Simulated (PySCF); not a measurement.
**B2BrH4NO: electronic excitations at several levels of theory**

Aim: compute the electronic excitations of B2BrH4NO (`BOB(N)Br`) at several levels, and see how far they spread and what each costs.

Programs: PySCF 2.14.0, with density-fitted response routines of our own. Each step states its level of theory. These are calculated values for one molecule in the gas phase, unless marked as measured. Atoms are numbered from 0 throughout.

### Step 1. The molecule as given

9 atoms, charge 0, multiplicity 1; geometry from: GFN2-xTB. The atoms were then displaced at random by about 0.01 Å, so the start is not that level's minimum.

Bonds of the start (Å): B0–O1 1.28, O1–B2 1.30, B2–N3 1.45, B2–Br4 1.92, B0–H5 1.17, B0–H6 1.21, N3–H7 1.00, N3–H8 0.96.

### Step 2. Relaxing the molecule at PBE0-D3(BJ)/def2-SVP

Job settings and geometry (Å):

```
{"job": {"xc": "PBE0", "basis": "def2-SVP", "d3": "d3bj", "grid": 1, "shake": 0.01, "kind": "geom"}, "charge": 0, "multiplicity": 1}
B     -1.768290     0.489990     0.722100
O     -0.644220     0.129510     0.231030
B      0.455820    -0.287500    -0.327680
N      1.752880    -0.256830     0.316930
Br     0.407870    -0.980580    -2.112720
H     -2.456720    -0.259360     1.300860
H     -2.122540     1.632260     0.569890
H      1.865850     0.089240     1.250550
H      2.567170    -0.573890    -0.091320
```

The run is started by

```bash
$ OMP_NUM_THREADS=1 python probes_run.py task.json out
```

This one command runs all jobs of the session in turn.

What it wrote:

```text
step   0  E = -2755.43550717  max force = 0.073216
step   1  E = -2755.44427682  max force = 0.018342
step   2  E = -2755.44518409  max force = 0.005408
step   3  E = -2755.44558022  max force = 0.003503
step   4  E = -2755.44577403  max force = 0.001368
step   5  E = -2755.44582189  max force = 0.001293
step   6  E = -2755.44593899  max force = 0.001812
step   7  E = -2755.44598428  max force = 0.001439
step   8  E = -2755.44604933  max force = 0.001713
step   9  E = -2755.44621090  max force = 0.002742
step  10  E = -2755.44626234  max force = 0.001688
step  11  E = -2755.44634837  max force = 0.002052
step  12  E = -2755.44657316  max force = 0.003710
step  13  E = -2755.44683878  max force = 0.006195
step  14  E = -2755.44708086  max force = 0.004778
step  15  E = -2755.44747926  max force = 0.004823
step  16  E = -2755.44801796  max force = 0.004158
step  17  E = -2755.44810238  max force = 0.002222
step  18  E = -2755.44814797  max force = 0.001265
step  19  E = -2755.44819649  max force = 0.002874
step  20  E = -2755.44826979  max force = 0.003843
step  21  E = -2755.44842234  max force = 0.003584
step  22  E = -2755.44866257  max force = 0.002647
step  23  E = -2755.44885034  max force = 0.001150
step  24  E = -2755.44888432  max force = 0.001110
step  25  E = -2755.44890568  max force = 0.000248
step  26  E = -2755.44890083  max force = 0.000133
step  27  E = -2755.44890403  max force = 0.000085
optimisation converged
```

Run time: 2.1 min. Hardware: 1 thread of Arm Neoverse V1, shared host; peak memory 0.44 GiB.

Along the way:

```csv
step,energy from step 0 (eV),largest force component (eV/Å)
0,0.0000,3.7649
1,-0.2386,0.9432
2,-0.2633,0.2781
3,-0.2741,0.1801
4,-0.2794,0.0703
5,-0.2807,0.0665
6,-0.2839,0.0932
7,-0.2851,0.0740
8,-0.2869,0.0881
9,-0.2913,0.1410
10,-0.2927,0.0868
11,-0.2950,0.1055
12,-0.3011,0.1908
13,-0.3083,0.3186
14,-0.3149,0.2457
15,-0.3258,0.2480
16,-0.3404,0.2138
17,-0.3427,0.1143
18,-0.3440,0.0650
19,-0.3453,0.1478
20,-0.3473,0.1976
21,-0.3514,0.1843
22,-0.3580,0.1361
23,-0.3631,0.0591
24,-0.3640,0.0571
25,-0.3646,0.0128
26,-0.3645,0.0068
27,-0.3645,0.0044
```

Distances of close pairs at the start and the end, largest changes first:

```
  bond  before (Å)  after (Å)  change (Å)
 B0–O1       1.279      1.353      +0.074
 O1–B2       1.302      1.373      +0.070
 B2–N3       1.449      1.390      -0.059
 N3–H8       0.965      1.009      +0.045
 B0–H5       1.171      1.210      +0.040
B2–Br4       1.915      1.941      +0.025
 N3–H7       1.002      1.012      +0.010
 B0–H6       1.206      1.209      +0.004
```

The next job starts from the end point, and lists it.

```csv
at the end point,value
point group (found at 0.08 Å tolerance),C1
"rotational constants (GHz, main isotopes)","4.663, 2.271, 1.540"
dipole moment (D),2.78
```

### Step 3. Ultraviolet spectrum: B3LYP/def2-SVPD

Job settings and geometry (Å):

```
{"job": {"kind": "uv", "xc": "B3LYP", "basis": "def2-SVPD", "ip": true}, "charge": 0, "multiplicity": 1}
B     -1.781016     0.600893     0.391404
O     -0.428750     0.618329     0.418410
B      0.525050    -0.229398    -0.087617
N      1.780866    -0.287474     0.505206
Br     0.161109    -1.329165    -1.644512
H     -2.374371    -0.339839    -0.085991
H     -2.352895     1.550459     0.875151
H      2.006339     0.275836     1.315258
H      2.522773    -0.883977     0.169487
```

Level: TDDFT B3LYP/def2-SVPD, vertical, gas phase, core orbitals frozen in the response.

What it wrote:

```text
coarse grid: 37880 points
cycle   1  E = -2755.9184907087  dE = -5.784e-01  |g| = 6.991e-01  |ddm| = 4.596e+00
cycle   2  E = -2755.7382940513  dE =  1.802e-01  |g| = 1.187e+00  |ddm| = 1.980e+00
cycle   3  E = -2756.0084149948  dE = -2.701e-01  |g| = 1.137e-01  |ddm| = 1.298e+00
cycle   4  E = -2756.0108619893  dE = -2.447e-03  |g| = 5.365e-02  |ddm| = 1.995e-01
cycle   5  E = -2756.0114656419  dE = -6.037e-04  |g| = 1.064e-02  |ddm| = 6.300e-02
cycle   6  E = -2756.0114901653  dE = -2.452e-05  |g| = 4.510e-03  |ddm| = 2.261e-02
cycle   7  E = -2756.0114944355  dE = -4.270e-06  |g| = 5.826e-04  |ddm| = 6.697e-03
final grid: 79184 points
cycle   8  E = -2756.0114824495  dE =  5.332e-08  |g| = 7.785e-04  |ddm| = 5.486e-03
cycle   9  E = -2756.0114822546  dE =  1.948e-07  |g| = 1.175e-03  |ddm| = 2.584e-03
cycle  10  E = -2756.0114826111  dE = -3.565e-07  |g| = 9.906e-05  |ddm| = 1.482e-03
cycle  11  E = -2756.0114826131  dE = -1.954e-09  |g| = 1.467e-05  |ddm| = 1.296e-04
cycle  12  E = -2756.0114826131  dE = -4.229e-11  |g| = 4.164e-06  |ddm| = 2.841e-05
converged SCF energy = -2756.0114826131

Static polarisability (au): isotropic 62.616, principal 47.465 69.080 71.304

Singlet excitations
state   eV       nm        f      main configurations
  1   5.6807    218.3   0.00473   H-2->L 0.66, H->L 0.32
  2   5.9577    208.1   0.00043   H-1->L 0.92
  3   6.0255    205.8   0.02071   H->L 0.61, H-2->L 0.31
  4   6.7688    183.2   0.00072   H->L+1 0.98
  5   6.9859    177.5   0.00051   H-1->L+1 0.68, H-3->L 0.29
  6   7.0563    175.7   0.14291   H-3->L 0.66, H-1->L+1 0.28
  7   7.4100    167.3   0.01116   H-1->L+2 0.59, H-2->L+1 0.34
  8   7.4177    167.1   0.00968   H-2->L+1 0.60, H-1->L+2 0.33
  9   7.5772    163.6   0.07408   H->L+2 0.61, H->L+3 0.18, H-3->L+1 0.09
 10   7.7540    159.9   0.06851   H->L+3 0.54, H->L+2 0.16, H-2->L+2 0.11

Triplet excitations (Tamm-Dancoff, eV): 5.1914 5.7401 5.8901 6.4225
Vertical ionisation energy (delta-SCF) = 10.1234 eV
Vertical electron affinity (delta-SCF) = -0.6623 eV
```

It took 2 min on 1 thread of Arm Neoverse V1, shared host; peak memory 0.81 GiB.

Frontier orbitals and where they lie:

| orbital | eV | atoms |
| --- | --- | --- |
| HOMO−3 | -9.02 | N3 35 %, Br4 23 %, B2 14 % |
| HOMO−2 | -8.43 | O1 29 %, B0 24 %, Br4 15 % |
| HOMO−1 | -8.07 | Br4 85 %, B2 7 % |
| HOMO | -7.92 | Br4 53 %, N3 27 %, B2 9 % |
| LUMO | -1.20 | B0 47 %, O1 19 %, H6 10 % |
| LUMO+1 | -0.23 | B2 41 %, Br4 16 %, H7 11 % |
| LUMO+2 | 0.54 | B2 30 %, Br4 24 %, O1 17 % |

With each of the 10 states as a Gaussian band of 0.4 eV half-width at 1/e, the curve within the window shown has maxima at 207 nm (ε 960), 171 nm (ε 7,400) L/(mol cm). Beyond the last state computed it falls off for lack of states. The curve at chosen wavelengths:

| nm | ε (L/mol/cm) |
| --- | --- |
| 154 | 2382 |
| 158 | 4872 |
| 161 | 6366 |
| 165 | 7215 |
| 168 | 7362 |
| 172 | 7396 |
| 176 | 6826 |
| 179 | 5728 |
| 183 | 3756 |
| 186 | 2402 |
| 190 | 1221 |
| 194 | 760 |
| 197 | 722 |
| 201 | 838 |
| 204 | 927 |
| 208 | 956 |
| 212 | 869 |
| 215 | 751 |
| 219 | 570 |
| 222 | 440 |
| 226 | 293 |
| 230 | 184 |
| 233 | 126 |
| 237 | 72 |
| 240 | 46 |
| 244 | 24 |

Further results of this job:

| property | computed |
| --- | --- |
| dipole moment (D) | 2.46 |
| polarisability (Å³) | 9.28 |
| HOMO–LUMO gap (eV) | 6.72 |
| −ε(HOMO) (eV) | 7.92 |

### Step 4. Excited states and response: PBE0/def2-SVPD

The job, as its differences from that of step 3:

```diff
@@ -1,2 +1,2 @@
-{"job": {"kind": "uv", "xc": "B3LYP", "basis": "def2-SVPD", "ip": true}, "charge": 0, "multiplicity": 1}
+{"job": {"kind": "uv", "xc": "PBE0", "basis": "def2-SVPD", "ip": true}, "charge": 0, "multiplicity": 1}
 B     -1.781016     0.600893     0.391404
```

With the program's defaults for keys left out, this is: TDDFT PBE0/def2-SVPD, vertical, gas phase, core orbitals frozen in the response.

What it wrote:

```text
coarse grid: 37880 points
cycle   1  E = -2755.3835652390  dE = -5.750e-01  |g| = 6.217e-01  |ddm| = 4.474e+00
cycle   2  E = -2755.2800987060  dE =  1.035e-01  |g| = 9.630e-01  |ddm| = 1.730e+00
cycle   3  E = -2755.4566817700  dE = -1.766e-01  |g| = 8.975e-02  |ddm| = 1.069e+00
cycle   4  E = -2755.4582059713  dE = -1.524e-03  |g| = 4.079e-02  |ddm| = 1.605e-01
cycle   5  E = -2755.4585589929  dE = -3.530e-04  |g| = 7.919e-03  |ddm| = 4.959e-02
cycle   6  E = -2755.4585730072  dE = -1.401e-05  |g| = 3.024e-03  |ddm| = 1.704e-02
cycle   7  E = -2755.4585748455  dE = -1.838e-06  |g| = 4.298e-04  |ddm| = 4.624e-03
final grid: 79184 points
cycle   8  E = -2755.4585710554  dE =  9.572e-09  |g| = 5.292e-04  |ddm| = 4.503e-03
cycle   9  E = -2755.4585709949  dE =  6.050e-08  |g| = 7.220e-04  |ddm| = 1.666e-03
cycle  10  E = -2755.4585711281  dE = -1.331e-07  |g| = 4.342e-05  |ddm| = 9.068e-04
cycle  11  E = -2755.4585711285  dE = -4.129e-10  |g| = 7.292e-06  |ddm| = 6.471e-05
converged SCF energy = -2755.4585711285

Static polarisability (au): isotropic 61.831, principal 46.940 68.172 70.381

Singlet excitations
state   eV       nm        f      main configurations
  1   5.7386    216.1   0.00260   H-2->L 0.74, H->L 0.23
  2   6.2271    199.1   0.00056   H-1->L 0.91
  3   6.2916    197.1   0.02837   H->L 0.69, H-2->L 0.23
  4   7.0486    175.9   0.00086   H->L+1 0.96
  5   7.2642    170.7   0.02555   H-3->L 0.67, H-1->L+1 0.29
  6   7.3381    169.0   0.13347   H-1->L+1 0.63, H-3->L 0.28
  7   7.6164    162.8   0.00800   H-1->L+2 0.89
  8   7.6856    161.3   0.01546   H-2->L+1 0.85
  9   7.7796    159.4   0.10183   H->L+2 0.67, H->L+3 0.10
 10   7.9427    156.1   0.01239   H-2->L+2 0.38, H->L+3 0.22, H-4->L 0.20

Triplet excitations (Tamm-Dancoff, eV): 5.1482 5.9068 6.1420 6.5845
Vertical ionisation energy (delta-SCF) = 10.1839 eV
```

Run time: 98 s. Hardware: 1 thread of Arm Neoverse V1, shared host; peak memory 0.75 GiB.

This run: HOMO -8.18 eV, LUMO -0.97 eV; lowest singlet 5.74 eV.

### Step 5. TDDFT and polarisability: BHandHLYP/def2-SVPD

The job, as its differences from that of step 4:

```diff
@@ -1,2 +1,2 @@
-{"job": {"kind": "uv", "xc": "PBE0", "basis": "def2-SVPD", "ip": true}, "charge": 0, "multiplicity": 1}
+{"job": {"kind": "uv", "xc": "BHandHLYP", "basis": "def2-SVPD", "ip": true}, "charge": 0, "multiplicity": 1}
 B     -1.781016     0.600893     0.391404
```

Level: TDDFT BHandHLYP/def2-SVPD, vertical, gas phase, core orbitals frozen in the response.

What it wrote:

```text
coarse grid: 37880 points
cycle   1  E = -2755.7995876572  dE = -5.050e-01  |g| = 5.914e-01  |ddm| = 4.216e+00
cycle   2  E = -2755.7934816349  dE =  6.106e-03  |g| = 6.544e-01  |ddm| = 1.416e+00
cycle   3  E = -2755.8720151205  dE = -7.853e-02  |g| = 6.088e-02  |ddm| = 7.306e-01
cycle   4  E = -2755.8726776841  dE = -6.626e-04  |g| = 2.969e-02  |ddm| = 1.281e-01
cycle   5  E = -2755.8728842157  dE = -2.065e-04  |g| = 5.377e-03  |ddm| = 4.144e-02
cycle   6  E = -2755.8728901234  dE = -5.908e-06  |g| = 1.310e-03  |ddm| = 9.440e-03
final grid: 79184 points
cycle   7  E = -2755.8728817857  dE = -1.055e-07  |g| = 1.316e-03  |ddm| = 4.631e-03
cycle   8  E = -2755.8728817767  dE =  9.050e-09  |g| = 1.347e-03  |ddm| = 3.311e-03
cycle   9  E = -2755.8728821581  dE = -3.815e-07  |g| = 7.022e-05  |ddm| = 1.575e-03
cycle  10  E = -2755.8728821592  dE = -1.051e-09  |g| = 1.409e-05  |ddm| = 9.677e-05
cycle  11  E = -2755.8728821593  dE = -1.087e-10  |g| = 6.885e-06  |ddm| = 4.820e-05
converged SCF energy = -2755.8728821593

Static polarisability (au): isotropic 59.377, principal 45.748 65.371 67.013

Singlet excitations
state   eV       nm        f      main configurations
  1   6.2023    199.9   0.00080   H-2->L 0.81
  2   7.2216    171.7   0.00040   H-1->L 0.83
  3   7.3035    169.8   0.04333   H->L 0.76
  4   7.4191    167.1   0.00674   H->L+1 0.84
  5   7.7253    160.5   0.04720   H-1->L+1 0.81
  6   8.1071    152.9   0.07905   H->L+2 0.36, H-3->L+1 0.16, H->L+3 0.12
  7   8.2144    150.9   0.04101   H-1->L+4 0.45, H-3->L 0.33
  8   8.2677    150.0   0.15847   H-3->L 0.49, H-1->L+4 0.27
  9   8.3962    147.7   0.06772   H-2->L+1 0.37, H->L+4 0.31
 10   8.5045    145.8   0.01815   H-1->L+2 0.31, H-1->L+3 0.17

Triplet excitations (Tamm-Dancoff, eV): 5.5951 6.6722 7.0854 7.1611
Vertical ionisation energy (delta-SCF) = 10.4443 eV
```

Run time: 91 s. Hardware: 1 thread of Arm Neoverse V1, shared host; peak memory 0.81 GiB.

In short: HOMO -9.34 eV, LUMO 0.06 eV; lowest singlet 6.20 eV.

### Step 6. Excited states and response: CAM-B3LYP/def2-SVPD

The job, as its differences from that of step 5:

```diff
@@ -1,2 +1,2 @@
-{"job": {"kind": "uv", "xc": "BHandHLYP", "basis": "def2-SVPD", "ip": true}, "charge": 0, "multiplicity": 1}
+{"job": {"kind": "uv", "xc": "CAM-B3LYP", "basis": "def2-SVPD", "ip": true}, "charge": 0, "multiplicity": 1}
 B     -1.781016     0.600893     0.391404
```

Method: TDDFT CAM-B3LYP/def2-SVPD, vertical, gas phase, core orbitals frozen in the response.

What it wrote:

```text
coarse grid: 37880 points
cycle   1  E = -2755.9283964646  dE = -4.939e-01  |g| = 6.604e-01  |ddm| = 4.380e+00
cycle   2  E = -2755.8927508641  dE =  3.565e-02  |g| = 8.300e-01  |ddm| = 1.616e+00
cycle   3  E = -2756.0163369535  dE = -1.236e-01  |g| = 7.170e-02  |ddm| = 8.747e-01
cycle   4  E = -2756.0172593991  dE = -9.224e-04  |g| = 3.540e-02  |ddm| = 1.481e-01
cycle   5  E = -2756.0175431151  dE = -2.837e-04  |g| = 8.217e-03  |ddm| = 4.568e-02
cycle   6  E = -2756.0175564885  dE = -1.337e-05  |g| = 2.097e-03  |ddm| = 1.249e-02
cycle   7  E = -2756.0175576068  dE = -1.118e-06  |g| = 6.976e-04  |ddm| = 3.845e-03
final grid: 79184 points
cycle   8  E = -2756.0175368615  dE = -2.874e-08  |g| = 7.028e-04  |ddm| = 2.716e-03
cycle   9  E = -2756.0175368376  dE =  2.389e-08  |g| = 7.915e-04  |ddm| = 1.613e-03
cycle  10  E = -2756.0175369664  dE = -1.288e-07  |g| = 3.779e-05  |ddm| = 8.177e-04
cycle  11  E = -2756.0175369668  dE = -3.806e-10  |g| = 1.409e-05  |ddm| = 6.721e-05
converged SCF energy = -2756.0175369668

Static polarisability (au): isotropic 61.320, principal 46.938 67.529 69.491

Singlet excitations
state   eV       nm        f      main configurations
  1   5.8219    213.0   0.00087   H-2->L 0.82, H->L 0.10
  2   6.8341    181.4   0.00043   H-1->L 0.83
  3   6.9585    178.2   0.04970   H->L 0.77, H-2->L 0.10
  4   7.1549    173.3   0.00238   H->L+1 0.87
  5   7.4659    166.1   0.03767   H-1->L+1 0.78
  6   7.8358    158.2   0.09885   H->L+2 0.30, H-3->L+1 0.14, H-3->L 0.14
  7   7.8604    157.7   0.11042   H-3->L 0.56, H-1->L+4 0.13
  8   7.9267    156.4   0.08137   H-1->L+4 0.56, H-3->L 0.15
  9   8.0226    154.5   0.02715   H-2->L+1 0.52, H->L+4 0.22
 10   8.2126    151.0   0.05710   H->L+4 0.29, H-1->L+2 0.17, H-2->L+1 0.13

Triplet excitations (Tamm-Dancoff, eV): 5.2759 6.3573 6.7134 6.9183
Vertical ionisation energy (delta-SCF) = 10.4931 eV
```

Run time: 1.9 min. Hardware: 1 thread of Arm Neoverse V1, shared host; peak memory 0.84 GiB.

Key values: HOMO -9.52 eV, LUMO 0.11 eV; lowest singlet 5.82 eV.

### Step 7. TDDFT and polarisability: wB97X-D/def2-SVPD

The job, as its differences from that of step 6:

```diff
@@ -1,2 +1,2 @@
-{"job": {"kind": "uv", "xc": "CAM-B3LYP", "basis": "def2-SVPD", "ip": true}, "charge": 0, "multiplicity": 1}
+{"job": {"kind": "uv", "xc": "wB97X-D", "basis": "def2-SVPD", "ip": true}, "charge": 0, "multiplicity": 1}
 B     -1.781016     0.600893     0.391404
```

Method: TDDFT wB97X-D/def2-SVPD, vertical, gas phase, core orbitals frozen in the response.

What it wrote:

```text
coarse grid: 37880 points
cycle   1  E = -2755.8837440577  dE = -4.811e-01  |g| = 6.535e-01  |ddm| = 4.177e+00
cycle   2  E = -2755.8790961607  dE =  4.648e-03  |g| = 7.322e-01  |ddm| = 1.542e+00
cycle   3  E = -2755.9744736496  dE = -9.538e-02  |g| = 6.379e-02  |ddm| = 7.363e-01
cycle   4  E = -2755.9753019757  dE = -8.283e-04  |g| = 3.181e-02  |ddm| = 1.488e-01
cycle   5  E = -2755.9755445987  dE = -2.426e-04  |g| = 7.707e-03  |ddm| = 4.642e-02
cycle   6  E = -2755.9755577873  dE = -1.319e-05  |g| = 1.809e-03  |ddm| = 1.320e-02
cycle   7  E = -2755.9755587644  dE = -9.771e-07  |g| = 7.506e-04  |ddm| = 4.481e-03
final grid: 79184 points
cycle   8  E = -2755.9753028473  dE = -5.538e-07  |g| = 6.024e-04  |ddm| = 6.419e-03
cycle   9  E = -2755.9753028670  dE = -1.966e-08  |g| = 6.161e-04  |ddm| = 1.644e-03
cycle  10  E = -2755.9753029437  dE = -7.672e-08  |g| = 6.077e-05  |ddm| = 5.806e-04
cycle  11  E = -2755.9753029453  dE = -1.644e-09  |g| = 3.849e-05  |ddm| = 1.616e-04
cycle  12  E = -2755.9753029459  dE = -5.348e-10  |g| = 1.160e-05  |ddm| = 7.515e-05
converged SCF energy = -2755.9753029459

Static polarisability (au): isotropic 61.259, principal 47.169 67.384 69.225

Singlet excitations
state   eV       nm        f      main configurations
  1   5.9617    208.0   0.00090   H-2->L 0.81, H->L 0.12
  2   6.9917    177.3   0.00030   H-1->L 0.82, H-1->L+4 0.10
  3   7.1313    173.9   0.06177   H->L 0.76, H-2->L 0.11
  4   7.3794    168.0   0.00302   H->L+1 0.85
  5   7.6723    161.6   0.03241   H-1->L+1 0.72
  6   7.9678    155.6   0.15396   H-3->L 0.67, H-1->L+4 0.15
  7   8.0028    154.9   0.06744   H->L+2 0.31, H->L+4 0.18, H-3->L+1 0.14
  8   8.0669    153.7   0.10098   H-1->L+4 0.53, H-3->L 0.15, H-1->L+1 0.08
  9   8.1905    151.4   0.04176   H-2->L+1 0.36, H->L+4 0.29
 10   8.3479    148.5   0.05330   H-2->L+4 0.30, H-4->L 0.26, H-3->L+1 0.12

Triplet excitations (Tamm-Dancoff, eV): 5.4943 6.4752 6.8829 7.1763
Vertical ionisation energy (delta-SCF) = 10.4382 eV
```

It took 99 s on 1 thread of Arm Neoverse V1, shared host; peak memory 0.83 GiB.

In short: HOMO -10.05 eV, LUMO 0.96 eV; lowest singlet 5.96 eV.

### Step 8. Excited states and response: LC-wPBE/def2-SVPD

The job, as its differences from that of step 7:

```diff
@@ -1,2 +1,2 @@
-{"job": {"kind": "uv", "xc": "wB97X-D", "basis": "def2-SVPD", "ip": true}, "charge": 0, "multiplicity": 1}
+{"job": {"kind": "uv", "xc": "LC-wPBE", "basis": "def2-SVPD", "ip": true}, "charge": 0, "multiplicity": 1}
 B     -1.781016     0.600893     0.391404
```

Method: TDDFT LC-wPBE/def2-SVPD, vertical, gas phase, core orbitals frozen in the response.

What it wrote:

```text
coarse grid: 37880 points
cycle   1  E = -2755.4029394232  dE = -4.189e-01  |g| = 6.520e-01  |ddm| = 4.263e+00
cycle   2  E = -2755.4249309579  dE = -2.199e-02  |g| = 6.415e-01  |ddm| = 1.427e+00
cycle   3  E = -2755.4964009473  dE = -7.147e-02  |g| = 6.972e-02  |ddm| = 6.499e-01
cycle   4  E = -2755.4975271576  dE = -1.126e-03  |g| = 2.884e-02  |ddm| = 1.549e-01
cycle   5  E = -2755.4977520200  dE = -2.249e-04  |g| = 8.489e-03  |ddm| = 4.648e-02
cycle   6  E = -2755.4977691733  dE = -1.715e-05  |g| = 1.716e-03  |ddm| = 1.504e-02
cycle   7  E = -2755.4977704474  dE = -1.274e-06  |g| = 7.489e-04  |ddm| = 4.799e-03
final grid: 79184 points
cycle   8  E = -2755.4977547542  dE = -3.634e-07  |g| = 7.399e-04  |ddm| = 3.461e-03
cycle   9  E = -2755.4977546035  dE =  1.507e-07  |g| = 7.049e-04  |ddm| = 1.478e-03
cycle  10  E = -2755.4977549231  dE = -3.196e-07  |g| = 5.437e-05  |ddm| = 7.216e-04
cycle  11  E = -2755.4977549251  dE = -2.010e-09  |g| = 3.846e-05  |ddm| = 1.474e-04
cycle  12  E = -2755.4977549258  dE = -7.262e-10  |g| = 9.703e-06  |ddm| = 1.076e-04
converged SCF energy = -2755.4977549258

Static polarisability (au): isotropic 59.865, principal 46.013 65.812 67.771

Singlet excitations
state   eV       nm        f      main configurations
  1   5.9106    209.8   0.00053   H-2->L 0.74, H->L 0.09
  2   7.5160    165.0   0.00093   H-1->L 0.60, H-1->L+5 0.17, H-1->L+6 0.09
  3   7.7029    161.0   0.10019   H->L 0.61, H->L+5 0.13
  4   7.7856    159.2   0.01973   H->L+1 0.73
  5   8.0535    154.0   0.02820   H-1->L+1 0.48, H-1->L+3 0.14, H-1->L+11 0.10
  6   8.2603    150.1   0.08377   H->L+2 0.15, H->L+3 0.15, H-3->L 0.11
  7   8.3785    148.0   0.13880   H-3->L 0.42
  8   8.4400    146.9   0.04652   H-4->L 0.27, H-2->L+5 0.12, H-2->L+6 0.09
  9   8.6055    144.1   0.15673   H-1->L+1 0.18, H-1->L+6 0.17, H-3->L 0.11
 10   8.7004    142.5   0.07322   H-2->L+1 0.33, H->L+6 0.14

Triplet excitations (Tamm-Dancoff, eV): 5.2539 6.6450 7.2963 7.4495
Vertical ionisation energy (delta-SCF) = 10.7790 eV
```

Run time: 2.2 min. Hardware: 1 thread of Arm Neoverse V1, shared host; peak memory 0.7 GiB.

This run: HOMO -10.92 eV, LUMO 1.32 eV; lowest singlet 5.91 eV.

(Continued in part 2 of 2.)
